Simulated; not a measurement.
# AsW2N: optical response

The task, for AsW2N: relax the cell, tighten the relaxation for response calculations and get the dielectric function.

Program: an electronic-structure code. Level of theory: DFT LDA, scalar-relativistic, plane waves, PAW. These are calculated values, not measurements.

## (1) Starting point

It takes space group R-3m (No. 166, trigonal). The conventional cell has a = 3.139 Å, b = 3.139 Å, c = 15.376 Å, α = 90.00°, β = 90.00°, γ = 120.00°. As (site symmetry -3m) is surrounded by 6 W at 2.22 Å. W (site symmetry 3m) has 3 As at 2.22 Å and 3 N at 2.22 Å as nearest neighbours. N (site symmetry -3m) is surrounded by 6 W at 2.22 Å.

As a file:

```
As W N
1.0
     1.56926    0.90601    5.12519
    -1.56926    0.90601    5.12519
     0.00000   -1.81203    5.12519
As W N
1 2 1
Direct
  0.00000 0.00000 0.00000
  0.25000 0.25000 0.25000
  0.75000 0.75000 0.75000
  0.50000 0.50000 0.50000
```

This is a trial structure built by rule; it need not be a known or stable form of this composition.

## (2) Quick check of gap, pressure and forces

Contents of input.yaml:

```yaml
crystal:
  lattice:
    - [1.5692625446, 0.9060141526, 5.1251900091]
    - [-1.5692625446, 0.9060141526, 5.1251900091]
    - [0.0, -1.8120283051, 5.1251900091]
  atoms:
    - { symbol: As, position: [0.0, 0.0, 0.0] }
    - { symbol: W, position: [0.25, 0.25, 0.25] }
    - { symbol: W, position: [0.75, 0.75, 0.75] }
    - { symbol: "N", position: [0.5, 0.5, 0.5] }
basis:
  ecutwfc: 420
kpoints:
  mp_grid: { grid: [6, 6, 6] }
hamiltonian:
  xc: lda
scf:
  occupations: { method: gaussian, width: 0.1 }
output:
  forces: true
  stress: true
  eigenvalues: true
```

Output, cut to the lines that bear on the results:

```text
[...]
SCF converged after 7 iterations
Free energy (F): -25400.574548 eV
[...]
E sigma→0 (E₀):  -25400.567682 eV
Entropy (-TS):   -0.013732 eV (-3.433 meV/atom)
Fermi energy:    24.928250 eV
[...]
--- Forces (eV/Å), atoms counted from 1 ---
  atom   1  As     0.00000000     0.00000000     0.00000000
  atom   2  W     -0.00000000    -0.00000000    -8.42511329
  atom   3  W      0.00000000     0.00000000     8.42511329
  atom   4  N      0.00000000     0.00000000    -0.00000000
[...]
--- Stress (GPa, compression-positive) ---
       86.891482       0.000000       0.000000
        0.000000      86.891482      -0.000000
        0.000000      -0.000000      83.295137
  P = ⅓ Tr σ = 85.6927 GPa (856.927 kbar)
--- Band table (eV; the first three rows and the last of 32) ---
[...]
```

Wall time 1.1 s (1 thread of an x86-64 CPU, shared host); peak memory 0.41 GiB.

Read-out: pressure 85.7 GPa, largest force 8.43 eV/Å, gap on this mesh none (metal). With stress or forces this large, a rough relaxation on a coarse mesh goes ahead of the careful one.

## (3) Rough relaxation on the coarse mesh

input.yaml: that of step 2 with these lines changed.

```diff
@@ -13,3 +13,3 @@
 kpoints:
-  mp_grid: { grid: [6, 6, 6] }
+  mp_grid: { grid: [9, 9, 9] }
 hamiltonian:
@@ -22 +22,6 @@
   eigenvalues: true
+relax:
+  adjacent_minimum: "off"
+  f_tol: 0.05
+  max_steps: 80
+  cell: { stress_tol: 0.5 }
```

Output:

```text
Warning: RAYON_NUM_THREADS=1 ignored (pool sized by the plan → 1); use --threads N
basis.fft_grid_basis auto: the FFT boxes are laid along the combinations [[1, 0, -1], [0, 1, -1], [0, 0, 1]] of the cell's own vectors, 3.139, 3.139 and 5.436 Å long. The dense box has 24×24×40 points. Along the cell's own vectors, as sized, it would have 40×40×40, 2.78 times as many. Of the 12 symmetry operations that the crystal satisfies within crystal.symmetry.tolerance (time reversal apart; of a slab, those that keep its plane) the dense box along the cell's own vectors carries 12, and the one as laid loses 8 of those. basis.fft_grid_basis: typed keeps the cell's own vectors: state it where this run's energies or levels are differenced outside the engine with another run's, or held beside a run that keeps those vectors.
Engine: dft, x86_64-unknown-linux-gnu
Pseudopotentials: kind: paw
Pseudopotential: As, paw, valence charge 15, recommended cutoff 420 eV (normal), As.paw
Pseudopotential: W, paw, valence charge 14, recommended cutoff 420 eV (normal), W.paw
Pseudopotential: N, paw, valence charge 5, recommended cutoff 420 eV (normal), N.paw
Functional definition: SPW92
  exchange = slater_x
  correlation = pw_c
Crystal: 4 atoms, lattice volume = 43.721 Å³
Basis set: ecut = 420 eV, 845 PW (Γ), FFT grids on a1−a3, a2−a3, a3
Bands: 29, of which v1, the nominal top of the filled ones, is band 24 counted from 1 (23 counted from 0)
Symmetry: 12 space group operations
Space group: R-3m (ITA 166), of the structure as read, at distance tolerance 3.5e-5 Å
k-points: 85 of 729
Non-local potential: As, projectors of the file, l = 0: 2, l = 1: 2, l = 2: 3, l = 3: 1
Non-local potential: W, projectors of the file, l = 0: 3, l = 1: 2, l = 2: 2, l = 3: 1
Non-local potential: N, projectors of the file, l = 0: 2, l = 1: 2, l = 2: 1
PAW form: soft (Blöchl's): semilocal exchange-correlation on the pseudo side does not see the compensation charge
PAW frozen core: As, regenerated for the run's functional, and the local potential with it (the file was generated under x = pbe(κ = 0.804, μ = 0.2195149727645171), c = pbe(β = 0.06672455060314922))
PAW frozen core: W, regenerated for the run's functional, and the local potential with it (the file was generated under x = pbe(κ = 0.804, μ = 0.2195149727645171), c = pbe(β = 0.06672455060314922))
PAW frozen core: N, regenerated for the run's functional, and the local potential with it (the file was generated under x = pbe(κ = 0.804, μ = 0.2195149727645171), c = pbe(β = 0.06672455060314922))
PAW one-centre angular grid: As, 590 points (default); XC on 64 Gauss nodes
PAW one-centre angular grid: W, 590 points (default); XC on 64 Gauss nodes
PAW one-centre angular grid: N, 110 points (default); XC on 64 Gauss nodes
Initial density: superposition of atomic densities (neutral atoms: chi_scale 0, normalization atom), corrected by the library's trained network
Initial wavefunctions: pseudopotential atomic-orbital guess
Functional: x = slater, c = lda
SCF iter   1: F=—  HF=-25400.562113 eV  |F-HF|=—  |Δ(HF+E_count)|=         —  Δρ=8.80e-3  dr2=2.11e-2  ethr=1.77e-3  ⟨swp⟩=5.5  Hψ=10809  notcnv=0
preconditioner: auto → Kerker (q_TF=auto, 2.771 Å⁻¹)  [metal: Δε(μ)=0.010 eV  Ē_g=8.727 eV  σ=0.100 eV  W_gap=0.05  n_scr=16 (ndim 8)  ℏωp=26.3 eV  f_vac=0.000  D(μ)=2.91/eV (n_scr^D=28)]
SCF iter   2: F=—  HF=-25400.559610 eV  |F-HF|=—  |Δ(HF+E_count)|=   2.50e-3  Δρ=4.66e-3  dr2=5.93e-3  ethr=4.40e-5  ⟨swp⟩=1.2  Hψ=3197  notcnv=0
SCF iter   3: F=—  HF=-25400.559231 eV  |F-HF|=—  |Δ(HF+E_count)|=   3.79e-4  Δρ=9.91e-4  dr2=3.60e-4  ethr=1.24e-5  ⟨swp⟩=2.2  Hψ=3244  notcnv=0
SCF iter   4: F=—  HF=-25400.559093 eV  |F-HF|=—  |Δ(HF+E_count)|=   1.38e-4  Δρ=3.31e-4  dr2=6.92e-5  ethr=7.50e-7  ⟨swp⟩=2.1  Hψ=3866  notcnv=0
SCF iter   5: F=—  HF=-25400.559072 eV  |F-HF|=—  |Δ(HF+E_count)|=   2.06e-5  Δρ=1.09e-4  dr2=6.00e-6  ethr=1.44e-7  ⟨swp⟩=2.1  Hψ=3311  notcnv=0
SCF iter   6: F=—  HF=-25400.559071 eV  |F-HF|=—  |Δ(HF+E_count)|=   1.32e-6  Δρ=2.14e-5  dr2=2.80e-7  ethr=1.25e-8  ⟨swp⟩=2.1  Hψ=3457  notcnv=0
SCF iter   7: F=-25400.559071 eV  HF=-25400.559071 eV  |F-HF|=6.81e-9  |Δ(HF+E_count)|=   4.66e-8  Δρ=3.70e-6  dr2=7.93e-9  ethr=2.08e-10  ⟨swp⟩=6.7  Hψ=9867  notcnv=0
SCF 1 converged in 7 iterations: F = -25400.559071 eV  dr2 = 7.93e-9
relax step   1: F+E_penalty+E_count = -25400.55907099 eV  Δ(F+E_penalty+E_count) = +0.000e0 eV  max|allowed force component| = 8.512e0 eV/Å  Δτ_max = 0.0000 Å  P = +85.947 GPa  Ω = 43.721 Å³  (7 SCF iters, dr2 threshold 1.00e-7 eV, accepted)
Crystal: 4 atoms, lattice volume = 50.152 Å³
Basis set: ecut = 420 eV, 1007 PW (Γ), FFT grids on a1−a3, a2−a3, a3
Initial density: handed on by an earlier stage of this run
Initial wavefunctions: those handed on with the density
iter 1 solved again at ethr=2.99e-3 eV; its pass at ethr=3.10e-3 eV (dr2=1.44e0 eV) is discarded
SCF iter   1: F=—  HF=-25404.602830 eV  |F-HF|=—  |Δ(HF+E_count)|=         —  Δρ=2.75e-2  dr2=1.44e0  ethr=2.99e-3  ⟨swp⟩=1.0  Hψ=14495  notcnv=0
preconditioner: auto → Kerker (q_TF=auto, 2.708 Å⁻¹)  [metal: Δε(μ)=0.010 eV  Ē_g=7.836 eV  σ=0.100 eV  W_gap=0.05  n_scr=22 (ndim 8)  ℏωp=24.6 eV  f_vac=0.000  D(μ)=4.43/eV (n_scr^D=60)]
SCF iter   2: F=—  HF=-25404.420203 eV  |F-HF|=—  |Δ(HF+E_count)|=   1.83e-1  Δρ=1.70e-2  dr2=6.18e-1  ethr=2.99e-3  ⟨swp⟩=1.4  Hψ=2532  notcnv=0
SCF iter   3: F=—  HF=-25404.311377 eV  |F-HF|=—  |Δ(HF+E_count)|=   1.09e-1  Δρ=5.00e-3  dr2=4.77e-2  ethr=1.29e-3  ⟨swp⟩=2.2  Hψ=4694  notcnv=0  defer=14
SCF iter   4: F=—  HF=-25404.282732 eV  |F-HF|=—  |Δ(HF+E_count)|=   2.86e-2  Δρ=2.87e-3  dr2=3.66e-3  ethr=9.93e-5  ⟨swp⟩=2.0  Hψ=4430  notcnv=0  defer=21
SCF iter   5: F=—  HF=-25404.281713 eV  |F-HF|=—  |Δ(HF+E_count)|=   1.02e-3  Δρ=3.93e-4  dr2=7.59e-5  ethr=7.62e-6  ⟨swp⟩=2.0  Hψ=3941  notcnv=0  defer=21
SCF iter   6: F=—  HF=-25404.281617 eV  |F-HF|=—  |Δ(HF+E_count)|=   9.60e-5  Δρ=1.28e-4  dr2=6.37e-6  ethr=1.58e-7  ⟨swp⟩=2.1  Hψ=4244  notcnv=0  defer=21
SCF iter   7: F=-25404.281615 eV  HF=-25404.281615 eV  |F-HF|=9.66e-8  |Δ(HF+E_count)|=   1.49e-6  Δρ=2.33e-5  dr2=2.65e-7  ethr=8.33e-10  ⟨swp⟩=6.0  Hψ=13265  notcnv=0
SCF 2 converged in 7 iterations: F = -25404.281615 eV  dr2 = 2.65e-7
relax step   2: F+E_penalty+E_count = -25404.28161528 eV  Δ(F+E_penalty+E_count) = -3.723e0 eV  max|allowed force component| = 4.754e0 eV/Å  Δτ_max = 0.1579 Å  P = +11.350 GPa  Ω = 50.152 Å³  energy of the carried Pulay correction = -1.273e-2 eV  (7 SCF iters, dr2 threshold 4.00e-7 eV, accepted)
Crystal: 4 atoms, lattice volume = 51.908 Å³
Basis set: ecut = 420 eV, 1039 PW (Γ), FFT grids on a1−a3, a2−a3, a3
iter 1 solved again at ethr=1.45e-3 eV; its pass at ethr=3.10e-3 eV (dr2=6.96e-1 eV) is discarded
SCF iter   1: F=—  HF=-25406.193008 eV  |F-HF|=—  |Δ(HF+E_count)|=         —  Δρ=2.27e-2  dr2=6.98e-1  ethr=1.45e-3  ⟨swp⟩=1.0  Hψ=15413  notcnv=0
preconditioner: auto → Kerker (q_TF=auto, 2.693 Å⁻¹)  [metal: Δε(μ)=0.032 eV  Ē_g=8.106 eV  σ=0.100 eV  W_gap=0.18  n_scr=22 (ndim 8)  ℏωp=24.2 eV  f_vac=0.000  D(μ)=2.62/eV (n_scr^D=28)]
SCF iter   2: F=—  HF=-25406.109633 eV  |F-HF|=—  |Δ(HF+E_count)|=   8.34e-2  Δρ=1.30e-2  dr2=2.73e-1  ethr=1.45e-3  ⟨swp⟩=1.6  Hψ=2597  notcnv=0
SCF iter   3: F=—  HF=-25406.065586 eV  |F-HF|=—  |Δ(HF+E_count)|=   4.40e-2  Δρ=2.85e-3  dr2=1.37e-2  ethr=5.69e-4  ⟨swp⟩=2.0  Hψ=4250  notcnv=0
SCF iter   4: F=—  HF=-25406.057233 eV  |F-HF|=—  |Δ(HF+E_count)|=   8.35e-3  Δρ=1.85e-3  dr2=1.67e-3  ethr=2.85e-5  ⟨swp⟩=2.2  Hψ=4249  notcnv=0
SCF iter   5: F=—  HF=-25406.056804 eV  |F-HF|=—  |Δ(HF+E_count)|=   4.29e-4  Δρ=3.03e-4  dr2=9.83e-5  ethr=3.49e-6  ⟨swp⟩=2.0  Hψ=4112  notcnv=0
SCF iter   6: F=—  HF=-25406.056761 eV  |F-HF|=—  |Δ(HF+E_count)|=   4.30e-5  Δρ=9.49e-5  dr2=4.64e-6  ethr=2.05e-7  ⟨swp⟩=2.0  Hψ=4281  notcnv=0
SCF iter   7: F=-25406.056760 eV  HF=-25406.056760 eV  |F-HF|=9.86e-8  |Δ(HF+E_count)|=   8.27e-7  Δρ=1.62e-5  dr2=1.26e-7  ethr=8.33e-10  ⟨swp⟩=5.9  Hψ=13534  notcnv=0
SCF 3 converged in 7 iterations: F = -25406.056760 eV  dr2 = 1.26e-7
relax step   3: F+E_penalty+E_count = -25406.05675993 eV  Δ(F+E_penalty+E_count) = -1.775e0 eV  max|allowed force component| = 4.404e0 eV/Å  Δτ_max = 0.1574 Å  P = -1.235 GPa  Ω = 51.908 Å³  energy of the carried Pulay correction = -1.591e-2 eV  (7 SCF iters, dr2 threshold 4.00e-7 eV, accepted)
[... 12 lines left out ...]
relax step   4: F+E_penalty+E_count = -25406.24839704 eV  Δ(F+E_penalty+E_count) = -1.916e-1 eV  max|allowed force component| = 4.300e0 eV/Å  Δτ_max = 0.1959 Å  P = +16.701 GPa  Ω = 51.918 Å³  energy of the carried Pulay correction = -1.593e-2 eV  (8 SCF iters, dr2 threshold 4.00e-7 eV, accepted)
[... 12 lines left out ...]
relax step   5: F+E_penalty+E_count = -25406.66546464 eV  Δ(F+E_penalty+E_count) = -4.171e-1 eV  max|allowed force component| = 5.702e-1 eV/Å  Δτ_max = 0.0929 Å  P = -1.153 GPa  Ω = 52.716 Å³  energy of the carried Pulay correction = -1.734e-2 eV  (7 SCF iters, dr2 threshold 4.00e-7 eV, accepted)
[... 10 lines left out ...]
relax step   6: F+E_penalty+E_count = -25406.67310860 eV  Δ(F+E_penalty+E_count) = -7.644e-3 eV  max|allowed force component| = 1.954e-2 eV/Å  Δτ_max = 0.0115 Å  P = -0.079 GPa  Ω = 52.721 Å³  energy of the carried Pulay correction = -1.735e-2 eV  (6 SCF iters, dr2 threshold 4.00e-7 eV, accepted)
[... 10 lines left out ...]
relax step   7: F+E_penalty+E_count = -25406.71526085 eV  Δ(F+E_penalty+E_count) = -4.215e-2 eV  max|allowed force component| = 2.106e-2 eV/Å  Δτ_max = 0.0000 Å  P = +0.840 GPa  Ω = 52.721 Å³  stress off target by 1.54e0 GPa  SCF on the basis re-selected at this cell (its energy is not comparable with the rows above)  (6 SCF iters)
[... 14 lines left out ...]
relax step   8: F+E_penalty+E_count = -25406.71589885 eV  Δ(F+E_penalty+E_count) = -6.380e-4 eV  max|allowed force component| = 1.789e-2 eV/Å  Δτ_max = 0.0019 Å  P = +0.028 GPa  Ω = 52.901 Å³  energy of the carried Pulay correction = -3.097e-4 eV  (6 SCF iters, dr2 threshold 4.00e-7 eV, accepted)
iter 1 solved again at ethr=2.04e-8 eV; its pass at ethr=3.10e-3 eV (dr2=9.77e-6 eV) is discarded
SCF iter   1: F=—  HF=-25406.716175 eV  |F-HF|=—  |Δ(HF+E_count)|=         —  Δρ=4.17e-5  dr2=3.79e-8  ethr=2.04e-8  ⟨swp⟩=3.4  Hψ=17951  notcnv=0
preconditioner: auto → Kerker (q_TF=auto, 2.684 Å⁻¹)  [metal: Δε(μ)=0.049 eV  Ē_g=8.427 eV  σ=0.100 eV  W_gap=0.26  n_scr=22 (ndim 8)  ℏωp=23.9 eV  f_vac=0.000  D(μ)=1.34/eV (n_scr^D=2)]
SCF iter   2: F=—  HF=-25406.716177 eV  |F-HF|=—  |Δ(HF+E_count)|=   2.09e-6  Δρ=2.12e-5  dr2=8.99e-9  ethr=7.89e-11  ⟨swp⟩=2.0  Hψ=3805  notcnv=0
iter 3 did not close the SCF: its close was put off for the readings that it lacked (scf_convergence_deferred on its scf_iter line)
SCF iter   3: F=-25406.716177 eV  HF=-25406.716177 eV  |F-HF|=9.06e-10  |Δ(HF+E_count)|=   9.91e-8  Δρ=2.47e-6  dr2=2.76e-10  ethr=1.87e-11  ⟨swp⟩=2.0  Hψ=2777  notcnv=0
iter 4 did not close the SCF: its close was put off for the readings that it lacked (scf_convergence_deferred on its scf_iter line)
SCF iter   4: F=-25406.716177 eV  HF=-25406.716177 eV  |F-HF|=8.73e-11  |Δ(HF+E_count)|=   1.09e-9  Δρ=2.81e-7  dr2=7.44e-11  ethr=1.00e-12  ⟨swp⟩=2.0  Hψ=3432  notcnv=0
iter 5 did not close the SCF: its close was put off for the readings that it lacked (scf_convergence_deferred on its scf_iter line)
SCF iter   5: F=-25406.716177 eV  HF=-25406.716177 eV  |F-HF|=1.09e-11  |Δ(HF+E_count)|=  2.91e-11  Δρ=1.65e-7  dr2=1.89e-11  ethr=1.00e-12  ⟨swp⟩=1.0  Hψ=2465  notcnv=0
iter 6 did not close the SCF: its close was put off for the readings that it lacked (scf_convergence_deferred on its scf_iter line)
SCF iter   6: F=-25406.716177 eV  HF=-25406.716177 eV  |F-HF|=3.64e-12  |Δ(HF+E_count)|=  3.64e-12  Δρ=2.30e-8  dr2=3.76e-13  ethr=1.00e-12  ⟨swp⟩=1.0  Hψ=2465  notcnv=0
SCF iter   7: F=-25406.716177 eV  HF=-25406.716177 eV  |F-HF|=7.28e-12  |Δ(HF+E_count)|=  3.64e-12  Δρ=5.73e-9  dr2=2.01e-14  ethr=1.00e-12  ⟨swp⟩=1.0  Hψ=5270  notcnv=0
SCF 9 converged in 7 iterations: F = -25406.716177 eV  dr2 = 2.01e-14
relax step   9: F+E_penalty+E_count = -25406.71617678 eV  Δ(F+E_penalty+E_count) = -2.779e-4 eV  max|allowed force component| = 1.784e-2 eV/Å  Δτ_max = 0.0000 Å  P = +0.029 GPa  Ω = 52.901 Å³  stress off target by 3.88e-1 GPa  SCF on the basis re-selected at this cell (its energy is not comparable with the rows above)  (7 SCF iters)
basis re-selected at this cell: Δ(F+E_penalty+E_count) = -2.779e-4 eV, ΔP = +0.001 GPa vs the last step (what re-selecting the basis moved, of the pressure what is left beyond the Pulay correction that the steps carried, after the strain that the cell walked since its last selection, with what the two solves' SCF thresholds leave and, on support functions, any second-order correction that the steps lacked; it is no measure of the basis error at this ecutwfc). This SCF's stress stands 3.88e-1 GPa from its target on what of the cell is left free (relax.cell.stress_tol is 5.00e-1 GPa) and its largest allowed force component is 1.78e-2 eV/Å (relax.f_tol is 5.00e-2 eV/Å): within both
SCF converged after 7 iterations
Free energy (F): -25406.716177 eV
Harris-Foulkes:  -25406.716177 eV  (|F-HF|=7.28e-12)
Internal energy: -25406.709494 eV  (E = F + TS)
E sigma→0 (E₀):  -25406.712835 eV
Entropy (-TS):   -0.006683 eV (-1.671 meV/atom)
Fermi energy:    20.095290 eV
--- Per-component energies (eV) ---
  E_band       = -311.406117
  E_kinetic    = 1149.169487
  E_local      = -2799.184775  (includes V_loc(G=0)·N_el)
  E_nonlocal   = -602.315105
  E_hartree    = 1318.165074
  E_xc         = -671.776826
  E_vxc        = -637.746670  (∫ρ·V_xc dr)
  E_paw        = -18493.855961  (= ΣΔE_a)
  E_vpaw       = -57.659223  (= ΣTr[D̂ρ^β])
  E_aug_tail   = 0.000013  (compensation charges beyond the density's cutoff)
  E_ewald      = -5309.632982
  E_core_change = 2.721580  (= ΣΔE_core)
  E_smearing   = -0.006683  (= −TS)
  E_closure    = 0.000000  (closes the sum)
  Σ components = -25406.716177   (vs F -25406.716177, Δ=0.00e0)
--- Forces (eV/Å), atoms counted from 1 ---
  atom   1  As     0.00000000     0.00000000     0.00000000
  atom   2  W     -0.00000000     0.00000000     0.01784009
  atom   3  W     -0.00000000    -0.00000000    -0.01784009
  atom   4  N      0.00000000     0.00000000    -0.00000000
  max |Σ_I F_I| component: 1.85e-17 eV/Å
--- Stress (GPa, compression-positive) ---
       -0.150487       0.000000      -0.000000
        0.000000      -0.150487       0.000000
       -0.000000       0.000000       0.387852
  P = ⅓ Tr σ = 0.0290 GPa (0.290 kbar)
--- Band table (eV; the first three rows and the last of 85) ---
  k-point 0: bands = ["-54.7448", "-54.6171", "-19.4271", "-19.0776", "-19.0776", "-18.8126", "-18.8126", "-18.5939", "-16.0878", "-16.0878", "-16.0793", "-16.0778", "-16.0778", "2.0432", "6.8038", "10.2850", "11.6138", "11.6138", "16.3322", "16.7682", "16.7682", "19.6395", "19.7135", "19.7135", "20.1755", "20.5709", "20.9130", "20.9130", "21.8763"]
  k-point 1: bands = ["-54.7398", "-54.6190", "-19.4268", "-19.1325", "-19.0993", "-18.8237", "-18.8072", "-18.5892", "-16.0873", "-16.0867", "-16.0785", "-16.0775", "-16.0773", "2.1741", "6.8466", "10.5459", "11.6689", "11.7318", "16.0598", "16.4634", "16.8305", "18.5235", "19.3988", "19.6064", "20.3783", "20.8850", "20.9125", "21.8844", "22.1621"]
  k-point 2: bands = ["-54.7264", "-54.6249", "-19.4385", "-19.2547", "-19.1493", "-18.8393", "-18.7980", "-18.5912", "-16.0867", "-16.0844", "-16.0789", "-16.0754", "-16.0743", "2.4694", "7.1027", "10.9150", "12.0141", "12.0882", "15.5620", "15.7648", "17.0057", "17.0372", "18.8872", "19.7695", "20.4455", "21.0047", "21.2710", "23.0900", "23.1377"]
  k-point 84: bands = ["-54.7397", "-54.6192", "-19.4187", "-19.1322", "-19.0964", "-18.8241", "-18.8105", "-18.5986", "-16.0876", "-16.0863", "-16.0785", "-16.0776", "-16.0772", "2.2776", "6.5305", "11.2633", "11.5950", "11.7698", "14.8505", "16.4144", "17.0200", "17.7595", "18.4980", "19.4326", "20.9635", "21.5756", "21.8299", "22.6672", "23.0600"]
--- Relaxed structure (7 steps of the walk, 7 accepted, 2 SCFs on fresh bases) ---
  F+E_penalty+E_count = -25406.71617678 eV   max|allowed force component| = 1.784e-2 eV/Å   (the final SCF, on the basis selected at the relaxed cell)
  cell:  # Å, volume = 52.9011 Å³
    - [1.6334979998711836, 0.9431005099649548, 5.723173349747021]
    - [-1.6334979998711836, 0.9431005099649548, 5.723173349747021]
    - [2.98936971114616e-17, -1.8862010198740755, 5.723173349756221]
  atoms:
    - { symbol: As, position: [-6.964811231394562e-30, -6.967754154825914e-30, 1.3931595288777537e-29] }
    - { symbol: W, position: [0.22192468407830881, 0.22192468407830881, 0.22192468407830881] }
    - { symbol: W, position: [0.7780753159216913, 0.7780753159216912, 0.7780753159216913] }
    - { symbol: N, position: [0.5000000000000001, 0.5, 0.5000000000000001] }
```

It took 24 s on 1 thread of an x86-64 CPU, shared host; peak memory 0.45 GiB.

Step by step:

| step | energy from step 1 (eV/cell) | largest force component (eV/Å) | pressure (GPa) | volume (Å³) |
| --- | --- | --- | --- | --- |
| 1 | 0.0000 | 8.5121 | 85.95 | 43.72 |
| 2 | -3.7225 | 4.7540 | 11.35 | 50.15 |
| 3 | -5.4977 | 4.4038 | -1.23 | 51.91 |
| 4 | -5.6893 | 4.3001 | 16.70 | 51.92 |
| 5 | -6.1064 | 0.5702 | -1.15 | 52.72 |
| 6 | -6.1140 | 0.0195 | -0.08 | 52.72 |
| 7 | -6.1562 | 0.0211 | 0.84 | 52.72 |
| 8 | -6.1568 | 0.0179 | 0.03 | 52.90 |
| 9 | -6.1571 | 0.0178 | 0.03 | 52.90 |

Step 1 is the start. Steps 7, 9 each repeat the geometry before them on a plane-wave basis chosen anew, so the energy can jump there without any move.

Lengths and angles in the start's conventional setting:

|  | before | after | change |
| --- | --- | --- | --- |
| a (Å) | 3.139 | 3.267 | +4.1 % |
| b (Å) | 3.139 | 3.267 | +4.1 % |
| c (Å) | 15.376 | 17.170 | +11.7 % |
| volume (Å³/atom) | 10.93 | 13.23 | +21.0 % |
| shortest distance (Å) | 2.219 | 2.111 | -4.9 % |
| space group (0.01 Å) | R-3m | R-3m | same |

Forces and stress were held to the start's 12 operations: a distortion of lower symmetry was not tested.

[end of part 1 of 4]
